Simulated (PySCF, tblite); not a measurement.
**C7H11B: geometry, infrared bands and NMR shifts**

What infrared bands and NMR shifts should C7H11B (`BC/C(C)=C\C#CC`) show?

Programs: tblite 0.8.0 and PySCF 2.14.0, with density-fitted response routines of our own. Each step states its level of theory. These are calculated values for one molecule in the gas phase, unless marked as measured. Atoms are numbered from 0 throughout.

## (1) Starting geometry

19 atoms, charge 0, multiplicity 1; geometry from: force field or distance geometry start.

Bonds of the start (Å): B0–C1 1.59, C1–C2 1.49, C2–C3 1.51, C2–C4 1.33, C4–C5 1.43, C5–C6 1.22, C6–C7 1.49, B0–H8 1.19, B0–H9 1.21, C1–H10 1.12, C1–H11 1.10, C3–H12 1.08, C3–H13 1.10, C3–H14 1.12, C4–H15 1.10, C7–H16 1.11, C7–H17 1.12, C7–H18 1.09.

## (2) Geometry optimisation with GFN2-xTB

The job: settings as JSON, then the geometry in Å.

```
{"job": {"kind": "relax", "xc": "GFN2-xTB", "basis": "xTB"}, "charge": 0, "multiplicity": 1}
B      0.239300     2.427900    -0.425500
C      0.418500     0.915400    -0.872500
C     -0.875900     0.179200    -0.879900
C     -1.915600     0.743000    -1.822800
C     -1.110200    -0.881300    -0.117100
C     -0.041200    -1.310600     0.724700
C      0.860600    -1.686500     1.452900
C      1.944200    -2.139500     2.368300
H      1.235500     3.001000    -0.101800
H     -0.799000     2.747000     0.110900
H      1.134700     0.439600    -0.149900
H      0.850900     0.844700    -1.885700
H     -1.559100     0.800000    -2.844800
H     -2.886300     0.237600    -1.712900
H     -2.065200     1.799200    -1.476700
H     -2.073500    -1.409800    -0.130500
H      2.383900    -3.089400     1.995200
H      1.554500    -2.258100     3.412800
H      2.693800    -1.350200     2.348000
```

Started as:

```
$ OMP_NUM_THREADS=1 python probes_run.py task.json out
```

One launch serves the whole session: the jobs run in the order shown.

Output:

```text
step      E/eV     max force
  0    -591.04514    1.674
  1    -591.20054    1.847
  2    -591.24724    3.947
  3    -591.37113    0.662
  4    -591.39593    0.470
  5    -591.41135    0.228
  6    -591.42057    0.219
  7    -591.42879    0.242
  8    -591.43667    0.212
  9    -591.44394    0.222
 10    -591.45136    0.249
 11    -591.45859    0.229
 12    -591.46437    0.185
 13    -591.46798    0.113
 14    -591.47032    0.122
 15    -591.47280    0.152
 16    -591.47587    0.160
 17    -591.47900    0.132
 18    -591.48151    0.117
 19    -591.48338    0.095
 20    -591.48502    0.107
 21    -591.48669    0.102
 22    -591.48830    0.089
 23    -591.48968    0.094
 24    -591.49078    0.088
 25    -591.49170    0.073
 26    -591.49246    0.082
 27    -591.49304    0.081
 28    -591.49351    0.071
 29    -591.49401    0.052
 30    -591.49459    0.055
 31    -591.49522    0.056
 32    -591.49581    0.060
 33    -591.49642    0.066
 34    -591.49714    0.061
 35    -591.49802    0.076
 36    -591.49889    0.059
 37    -591.49955    0.061
 38    -591.50003    0.051
 39    -591.50048    0.052
 40    -591.50107    0.068
 41    -591.50178    0.072
 42    -591.50247    0.069
 43    -591.50300    0.046
 44    -591.50341    0.043
 45    -591.50381    0.052
 46    -591.50433    0.063
 47    -591.50495    0.060
 48    -591.50549    0.061
 49    -591.50585    0.055
 50    -591.50611    0.047
 51    -591.50635    0.040
 52    -591.50656    0.032
 53    -591.50671    0.027
 54    -591.50681    0.027
 55    -591.50690    0.024
 56    -591.50701    0.027
 57    -591.50713    0.022
 58    -591.50723    0.021
 59    -591.50731    0.025
 60    -591.50738    0.025
 61    -591.50746    0.022
 62    -591.50754    0.017
 63    -591.50760    0.013
 64    -591.50762    0.014
 65    -591.50764    0.012
 66    -591.50766    0.010
```

Along the way: (not every step is listed)

```
step  energy from step 0 (eV)  largest force (eV/Å)
   0                   0.0000                1.6737
   1                  -0.1554                1.8473
   2                  -0.2021                3.9471
   3                  -0.3260                0.6621
   4                  -0.3508                0.4696
   5                  -0.3662                0.2277
   6                  -0.3754                0.2188
   7                  -0.3837                0.2420
   8                  -0.3915                0.2121
  13                  -0.4228                0.1126
  18                  -0.4364                0.1165
  23                  -0.4445                0.0937
  28                  -0.4484                0.0711
  33                  -0.4513                0.0659
  38                  -0.4549                0.0515
  43                  -0.4579                0.0463
  48                  -0.4604                0.0607
  53                  -0.4616                0.0271
  58                  -0.4621                0.0210
  61                  -0.4623                0.0224
  62                  -0.4624                0.0173
  63                  -0.4625                0.0127
  64                  -0.4625                0.0136
  65                  -0.4625                0.0116
  66                  -0.4625                0.0095
```

Distances of close pairs at the start and the end, largest changes first:

```
  bond  before (Å)  after (Å)  change (Å)
 B0–H9       1.211      1.169      -0.043
 C6–C7       1.489      1.447      -0.042
C3–H14       1.121      1.090      -0.031
C7–H17       1.121      1.090      -0.031
C1–H10       1.123      1.096      -0.027
 B0–H8       1.194      1.170      -0.024
C7–H16       1.111      1.091      -0.020
 C4–C5       1.427      1.410      -0.017
```

The final coordinates are the input of the step that follows.

## (3) Infrared spectrum with GFN2-xTB

The job: settings as JSON, then the geometry in Å.

```
{"job": {"kind": "ir", "xc": "GFN2-xTB", "basis": "xTB"}, "charge": 0, "multiplicity": 1}
B      0.322232     2.460665    -0.244356
C      0.395248     1.057895    -0.947426
C     -0.856362     0.234864    -0.903713
C     -1.954712     0.669850    -1.822110
C     -0.998870    -0.811601    -0.085211
C      0.007200    -1.276984     0.786450
C      0.852661    -1.705726     1.528111
C      1.875485    -2.217083     2.414082
H      1.247636     3.172983    -0.312850
H     -0.625911     2.797484     0.350522
H      1.205321     0.498971    -0.464946
H      0.711205     1.184339    -1.988624
H     -1.623043     0.614947    -2.860083
H     -2.839636     0.047734    -1.708748
H     -2.224269     1.706370    -1.619028
H     -1.925898    -1.371947    -0.061916
H      2.257058    -3.166751     2.036853
H      1.463359    -2.377994     3.410621
H      2.701492    -1.508764     2.484911
```

Output:

```text
mode    cm-1     km/mol
  1     -29.7      0.02
  2      50.9      0.49
  3      93.6      0.90
  4     101.4      1.48
  5     117.0      2.90
  6     139.3      0.87
  7     218.2      1.07
  8     248.8      4.70
  9     261.8      1.41
 10     315.1      2.10
 11     349.8      1.41
 12     392.2      0.03
 13     474.7      1.68
 14     530.4      1.86
 15     602.3      0.55
 16     750.8      0.73
 17     813.1     13.20
 18     838.1     43.71
 19     864.6    129.00
 20     921.2     28.84
 21     972.1     24.92
 22    1013.8     21.50
 23    1022.6     11.07
 24    1028.4      9.78
 25    1029.2      3.04
 26    1099.5      3.34
 27    1191.3     29.08
 28    1195.2     51.48
 29    1246.7     62.39
 30    1253.8      4.68
 31    1327.5     25.86
 32    1392.6      1.07
 33    1404.8      4.90
 34    1423.4     17.99
 35    1459.9      4.08
 36    1461.0      5.31
 37    1479.5      4.87
 38    1487.5      5.11
 39    1689.4     46.43
 40    2372.6     19.21
 41    2638.9    112.35
 42    2673.0    133.37
 43    2922.9     25.80
 44    2944.5     30.55
 45    2985.8     36.67
 46    2988.5     34.05
 47    2993.0     30.97
 48    3001.9     48.87
 49    3006.9     39.99
 50    3031.0     20.44
 51    3037.9     72.59
```

Which atoms move in the most intense modes:

```
cm⁻¹  km/mol                                atoms
 865   129.0   H9 25 %, B0 21 %, H8 19 %, C1 11 %
1195    51.5  H8 32 %, H9 26 %, H15 14 %, B0 13 %
1247    62.4          H10 27 %, C1 27 %, H11 27 %
1689    46.4                     C2 52 %, C4 42 %
2639   112.3                     H8 61 %, H9 35 %
2673   133.4            H9 57 %, H8 32 %, B0 11 %
3002    48.9         H17 44 %, H18 34 %, H16 19 %
3038    72.6                   H13 79 %, H15 14 %
```

## (4) NMR shieldings: PBE0/pcSseg-1

Settings changed since step 3:

```diff
@@ -1,2 +1,2 @@
-{"job": {"kind": "ir", "xc": "GFN2-xTB", "basis": "xTB"}, "charge": 0, "multiplicity": 1}
+{"job": {"kind": "nmr", "xc": "PBE0", "basis": "pcSseg-1"}, "charge": 0, "multiplicity": 1}
 B      0.322232     2.460665    -0.244356
```

With the program's defaults for keys left out, this is: GIAO PBE0/pcSseg-1 NMR shielding, non-relativistic, gas phase.

Output:

```text
coarse grid: 15512 points
cycle   1  E = -297.5994376572  dE =  8.942e-01  |g| = 4.412e-01  |ddm| = 4.202e+00
cycle   2  E = -297.6088882967  dE = -9.451e-03  |g| = 4.085e-01  |ddm| = 1.077e+00
cycle   3  E = -297.6531071659  dE = -4.422e-02  |g| = 8.540e-02  |ddm| = 5.225e-01
cycle   4  E = -297.6541263992  dE = -1.019e-03  |g| = 5.670e-02  |ddm| = 1.039e-01
cycle   5  E = -297.6549044395  dE = -7.780e-04  |g| = 7.726e-03  |ddm| = 4.838e-02
cycle   6  E = -297.6549164932  dE = -1.205e-05  |g| = 3.470e-03  |ddm| = 1.048e-02
cycle   7  E = -297.6549193141  dE = -2.821e-06  |g| = 9.718e-04  |ddm| = 3.905e-03
final grid: 148760 points
cycle   8  E = -297.7033364300  dE = -4.460e-05  |g| = 8.386e-03  |ddm| = 6.874e-02
cycle   9  E = -297.7033296798  dE =  6.750e-06  |g| = 9.853e-03  |ddm| = 1.833e-02
cycle  10  E = -297.7033543027  dE = -2.462e-05  |g| = 2.103e-03  |ddm| = 1.019e-02
cycle  11  E = -297.7033554805  dE = -1.178e-06  |g| = 2.032e-04  |ddm| = 2.225e-03
cycle  12  E = -297.7033554870  dE = -6.518e-09  |g| = 1.293e-04  |ddm| = 2.521e-04
cycle  13  E = -297.7033554903  dE = -3.312e-09  |g| = 6.246e-05  |ddm| = 1.418e-04
cycle  14  E = -297.7033554912  dE = -9.518e-10  |g| = 8.527e-06  |ddm| = 5.567e-05
converged SCF energy = -297.7033554912

GIAO shielding tensors (ppm)
atom      isotropic    diamagn.    paramagn.     s11        s22        s33       span
  0 B        6.839     193.160    -186.321    -73.151    -34.106    127.773    200.924
  1 C      140.979     252.438    -111.460    115.466    147.582    159.889     44.424
  2 C       24.119     264.067    -239.947   -102.551     14.170    160.738    263.289
  3 C      158.852     246.732     -87.880    143.083    147.418    186.054     42.971
  4 C       77.629     262.572    -184.943    -13.160    105.742    140.304    153.465
  5 C      101.789     253.038    -151.249     11.215     17.300    276.852    265.637
  6 C       89.145     269.472    -180.327     16.497     35.845    215.093    198.595
  7 C      181.115     253.947     -72.832    173.928    174.752    194.665     20.737
  8 H       23.600      30.276      -6.676     15.830     26.673     28.297     12.467
  9 H       23.714      30.678      -6.964     14.262     28.308     28.572     14.311
 10 H       28.208      33.327      -5.119     22.001     30.278     32.344     10.343
 11 H       29.292      31.569      -2.277     24.600     29.387     33.890      9.290
 12 H       29.877      28.753       1.124     26.177     28.116     35.338      9.161
 13 H       29.808      29.916      -0.108     26.070     28.689     34.666      8.595
 14 H       29.721      29.206       0.515     26.096     27.962     35.107      9.011
 15 H       26.203      33.354      -7.151     22.506     26.853     29.250      6.743
 16 H       29.512      27.779       1.733     24.427     27.683     36.426     12.000
 17 H       29.541      27.644       1.898     24.425     27.718     36.481     12.056
 18 H       29.631      31.475      -1.844     24.446     28.440     36.006     11.559
```

It took 80 s on 1 thread of Arm Neoverse N1, shared host; peak memory 0.85 GiB.

The references, computed at this level on geometries of the same kind, shield at (ppm): 1H TMS 31.72, 13C TMS 186.9, 11B BF3·OEt2 100.1. Their shielding less the atom's gives the shift. The references are single molecules in the gas phase. Atoms listed in one row are averaged.

```
        atoms                                 environment  σ (ppm)  δ (ppm)  δ scaled to CDCl3
           C2             fully substituted alkene carbon     24.1    162.8              157.0
           C4                                   alkene CH     77.6    109.3              104.8
           C6                               alkyne carbon     89.1     97.8               93.5
           C5                               alkyne carbon    101.8     85.1               81.2
           C1                 allylic sp3 CH2 bonded to B    141.0     45.9               42.9
           C3                       allylic methyl carbon    158.9     28.1               25.5
           C7                   propargylic methyl carbon    181.1      5.8                3.8
       H8, H9             hydrogen on a boron bonded to C    23.66     8.06                  –
          H15                    hydrogen on an alkene CH    26.20     5.51               5.30
     H10, H11  hydrogen on an allylic sp3 CH2 bonded to B    28.75     2.97               2.90
H16, H17, H18     hydrogen on a propargylic methyl carbon    29.56     2.16               2.14
H12, H13, H14        hydrogen on an allylic methyl carbon    29.80     1.91               1.91
           B0                      boron bonded to C, 2 H      6.8     93.2                  –
```

The scaled column applies a straight-line fit of computed shieldings to shifts measured in CDCl3 (root-mean-square error 0.16 ppm for H, 1.9 ppm for C).

Charges from the same density, by scheme (e):

```
atoms  Mulliken    IAO  Hirshfeld  ESP fit
   B0      0.21   0.09       0.17     0.45
   C1     -0.37  -0.42      -0.14    -0.25
   C2     -0.35   0.06       0.03     0.27
   C3     -0.15  -0.42      -0.11    -0.60
   C4     -0.15  -0.21      -0.07    -0.30
   C5      0.07  -0.07      -0.07    -0.28
   C6     -0.27  -0.06      -0.05     0.19
   C7     -0.19  -0.43      -0.10    -0.57
```

Mayer bond orders: B0–C1 0.99, C1–C2 1.07, C2–C3 1.07, C2–C4 1.80, C4–C5 1.17, C5–C6 2.36, C6–C7 1.24.

The fields below are evaluated on a grid from the run's orbitals.

Frontier orbitals at PBE0/pcSseg-1, with the share of their density that lies nearest to each atom:

```
orbital  energy (eV)                                   lies on
   HOMO        -6.19  C2, C6 about 24 % each; C4 19 %; C5 14 %
   LUMO        -1.36  B0 53 %; H8, H9 about 15 % each; H10 6 %
```

ELF in a plane through or near 9 of the atoms.

Ten even steps from '0' (0.00) to '9' (1.00):
```
0000000000000000000000000000
0000000000000000000000000000
0000000000000002541000000000
0000000000000049999100000000
0000000000000079999400000000
0000000000000029998100000000
0000189700000013101000000000
0000599920000348973000000000
0000299812410236751000000000
0000252576763017720365100000
0001462864856344265898200000
0000244655796547393385100000
0000000158868225256541000000
0000000035522896069980000000
0000000001001998069991000000
0000000000000572004510000000
0000000000000000000000000000
0000000000000000000000000000
0000000000000000000000000000
0000000000000000000000000000
```
The map spans 13.8 Å across and 11.4 Å up, centred on the molecule. Atoms in the plane (x, y in Å): C2 (1.1, -0.5), C3 (2.5, -1.1), C4 (0.1, -1.3), C5 (-1.3, -0.8), C6 (-2.4, -0.4), C7 (-3.8, 0.0), H8 (1.4, 3.1), H13 (2.5, -2.1), H18 (-3.8, 1.1).

On the surface of density 0.002 e/bohr³ the electrostatic potential runs from -0.98 V near C5 to 1.29 V near B0.

## (5) Outcome

| quantity | value |
| --- | --- |
| strongest single infrared mode (GFN2-xTB) | 2673 cm⁻¹, 133 km/mol |
| zero-point energy (GFN2-xTB) | 95.6 kcal/mol |
| 13C shifts against TMS (PBE0/pcSseg-1) | 162.8, 109.3, 97.8, 85.1, 45.9, 28.1, 5.8 ppm |
| 1H shifts against TMS (PBE0/pcSseg-1, means over atoms taken as alike) | 8.06, 5.51, 2.97, 2.16, 1.91 ppm |
| 11B shifts against BF3·OEt2 (PBE0/pcSseg-1) | 93.2 ppm |
| surface potential, least and greatest | -0.98 V and 1.29 V |

In words: Over 66 steps the energy fell by 0.463 eV; of the close pairs, B0–H9 changed most, 1.211 to 1.169 Å. The lowest mode is imaginary (30i cm⁻¹), so the xTB geometry is not a minimum. The strongest single mode, at 2673 cm⁻¹, moves mainly H9 and H8. Unscaled tight-binding wavenumbers are off by several per cent, some by more. Its intensities can rank the bands wrongly. At PBE0/pcSseg-1, counted by nearest atom on the grid, the HOMO lies on C2, C6 about 24 % each; C4 19 %, the LUMO on B0 53 %; H8, H9 about 15 % each.
